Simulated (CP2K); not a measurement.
# C2H3Ge (SMILES [C]#[C][GeH3]): GFN2-xTB

Aim: the vertical electron affinity of C2H3Ge at GFN2-xTB, from 2 runs. 

The calculation is run with CP2K 2026.2.

9 further runs of the same task are left out: 3 that didn't finish, 6 set aside as unsound or not needed.

**1. The system as given**

The species is C2H3Ge (6 atoms), meant as a doublet with charge 0. SMILES: `[C]#[C][GeH3]`. The coordinates come from a PBE0-D4/def2-TZVP relaxation.

Bond lengths: C1–C2 1.211 Å, C2–Ge3 1.905 Å, Ge3–H4 1.532 Å, Ge3–H5 1.532 Å, Ge3–H6 1.532 Å. Angles: C1–C2–Ge3 180.0°, C2–Ge3–H4 108.1°, C2–Ge3–H5 108.1°, C2–Ge3–H6 108.1°, H4–Ge3–H5 110.8°, H4–Ge3–H6 110.8°, H5–Ge3–H6 110.8°.

**2. A single-point energy at GFN2-xTB**

qs.inp reads:

```
&GLOBAL
  PROJECT_NAME qs
  RUN_TYPE ENERGY
  PRINT_LEVEL MEDIUM
&END GLOBAL
&FORCE_EVAL
  METHOD Quickstep
  &DFT
    MULTIPLICITY 2
    SPIN_POLARIZED T
    &QS
      METHOD XTB
      EPS_DEFAULT 1.0E-10
      &XTB
        GFN_TYPE TBLITE
        &TBLITE
          METHOD GFN2
        &END TBLITE
        CHECK_ATOMIC_CHARGES F
      &END XTB
    &END QS
    &POISSON
      PERIODIC NONE
      POISSON_SOLVER ANALYTIC
    &END POISSON
    &SCF
      SCF_GUESS ATOMIC
      EPS_SCF 1.0E-07
      MAX_SCF 150
      ADDED_MOS 4
      &DIAGONALIZATION
        ALGORITHM STANDARD
      &END DIAGONALIZATION
      &MIXING
        METHOD DIRECT_P_MIXING
        ALPHA 0.4
      &END MIXING
      &SMEAR ON
        METHOD FERMI_DIRAC
        ELECTRONIC_TEMPERATURE [K] 300
        FIXED_MAGNETIC_MOMENT 1.0
      &END SMEAR
    &END SCF
    &PRINT
      &MOMENTS
        PERIODIC F
        REFERENCE COM
        MAX_MOMENT 1
      &END MOMENTS
      &MO ON
        ENERGIES T
        OCCUPATION_NUMBERS T
        NDIGITS 6
        &EACH
          QS_SCF 0
        &END EACH
        ADD_LAST NUMERIC
      &END MO
      &HIRSHFELD OFF
      &END HIRSHFELD
    &END PRINT
  &END DFT
  &SUBSYS
    &CELL
      ABC 18.5 19.5 18.4
      PERIODIC NONE
    &END CELL
    &COORD
      UNIT bohr
      C      2.0087789    -3.7675470     2.1300993
      C      1.0484201    -1.9641813     1.0990647
      Ge    -0.4614711     0.8713527    -0.5247769
      H     -2.8007631    -0.0531013    -1.9575673
      H      1.4809784     2.0025428    -2.3487406
      H     -1.1961966     2.7899917     1.5144265
    &END COORD
    &TOPOLOGY
      &CENTER_COORDINATES
      &END CENTER_COORDINATES
    &END TOPOLOGY
  &END SUBSYS
&END FORCE_EVAL
```

Command:

```bash
$ OMP_NUM_THREADS=1 cp2k.psmp -i qs.inp > qs.out 2>&1
```

Standard output:

```text
CP2K| version string:                                       CP2K version 2026.2
[...]
 GLOBAL| Method name                                                        CP2K
[...]
 GLOBAL| Run type                                                         ENERGY
[...]
                             - Atoms:                                          6
[...]
                             - Spherical basis functions:                     20
[...]
 Number of electrons:                                                          8
[...]
  *** SCF run converged in    16 steps ***
[...]
  Fermi energy:                                                -0.32263438785589
[...]
 TB_DIPOLE| Moment [Debye]         -0.61252324       1.15021241      -0.65820000
 TB_DIPOLE| Derivative [a.u.]       0.00000000       0.00000000       0.00000000
[...]
 ENERGY| Total FORCE_EVAL ( QS ) energy [hartree]             -7.540481433096181
[...]
```

Wall time 1.8 s (1 thread of Intel Xeon at 2.70GHz, shared host); peak memory 0.25 GiB.

**3. The singlet anion at the same level**

molecule.inp reads:

```
&GLOBAL
  PROJECT_NAME molecule
  RUN_TYPE ENERGY
  PRINT_LEVEL MEDIUM
&END
&FORCE_EVAL
  METHOD QUICKSTEP
  &DFT
    CHARGE -1
    MULTIPLICITY 1
    &QS
      METHOD XTB
      EPS_DEFAULT 1.0E-10
      &XTB
        GFN_TYPE TBLITE
        &TBLITE
          METHOD GFN2
        &END
        CHECK_ATOMIC_CHARGES F
      &END
    &END
    &POISSON
      PERIODIC NONE
      POISSON_SOLVER ANALYTIC
    &END
    &SCF
      SCF_GUESS ATOMIC
      EPS_SCF 1.0E-07
      MAX_SCF 150
      ADDED_MOS 4
      &DIAGONALIZATION
        ALGORITHM STANDARD
      &END
      &MIXING
        METHOD DIRECT_P_MIXING
        ALPHA 0.4
      &END
      &SMEAR ON
        METHOD FERMI_DIRAC
        ELECTRONIC_TEMPERATURE [K] 300
      &END
    &END
    &PRINT
      &MOMENTS
        PERIODIC F
        REFERENCE COM
        MAX_MOMENT 1
      &END
      &MO ON
        ENERGIES T
        OCCUPATION_NUMBERS T
        NDIGITS 6
        &EACH
          QS_SCF 0
        &END
        ADD_LAST NUMERIC
      &END
      &HIRSHFELD OFF
      &END
    &END
  &END
  # atoms, cell and kinds
  &SUBSYS
    &CELL
      ABC [angstrom] 18.5 19.5 18.4
      PERIODIC NONE
    &END
    &COORD
      UNIT bohr
      C      2.0087789    -3.7675470     2.1300993
      C      1.0484201    -1.9641813     1.0990647
      Ge    -0.4614711     0.8713527    -0.5247769
      H     -2.8007631    -0.0531013    -1.9575673
      H      1.4809784     2.0025428    -2.3487406
      H     -1.1961966     2.7899917     1.5144265
    &END
    &TOPOLOGY
      &CENTER_COORDINATES
      &END
    &END
  &END
&END
```

Command:

```bash
$ OMP_NUM_THREADS=1 cp2k.psmp -i molecule.inp -o molecule.out
```

Standard output:

```text
CP2K| version string:                                       CP2K version 2026.2
[...]
 GLOBAL| Method name                                                        CP2K
[...]
 GLOBAL| Run type                                                         ENERGY
[...]
                             - Atoms:                                          6
[...]
                             - Spherical basis functions:                     20
[...]
 Number of electrons:                                                         16
[...]
  *** SCF run converged in    21 steps ***
[...]
  Fermi energy:                                                 0.03568584997297
[...]
 TB_DIPOLE| Moment [Debye]         -1.68676654       3.16753518      -1.81252339
 TB_DIPOLE| Derivative [a.u.]       0.00000000       0.00000000       0.00000000
[...]
 ENERGY| Total FORCE_EVAL ( QS ) energy [hartree]             -7.772468312188471
[...]
```

It took 1.5 s on 1 thread of Intel Xeon at 2.70GHz, shared host; peak memory 0.25 GiB.

**4. What came out**

At GFN2-xTB:

```
                                                 quantity          value
                             doublet C2H3Ge: total energy    -7.54048 Eh
doublet C2H3Ge: dipole moment (from atomic charges alone)         1.46 D
       doublet C2H3Ge: HOMO energy (highest over α and β)      -11.03 eV
        doublet C2H3Ge: LUMO energy (lowest over α and β)      -10.02 eV
                        doublet C2H3Ge: dispersion energy   -6.97 kJ/mol
                              singlet anion: total energy    -7.77247 Eh
                               singlet anion: HOMO energy       -2.64 eV
                               singlet anion: LUMO energy        1.88 eV
                             singlet anion: HOMO–LUMO gap        4.52 eV
                         singlet anion: dispersion energy  -10.47 kJ/mol
        vertical electron affinity (to the singlet anion)       6.313 eV
```

**Reading.** At fixed nuclei the extra electron is bound by 6.31 eV (146 kcal/mol). A minimal valence basis can't be trusted even for the sign of an electron affinity. No empirical shift is applied, and without it xTB methods put this difference several eV too high. The dipole (doublet C2H3Ge) comes from point charges on the atoms alone, without atomic dipoles, so it is partial.
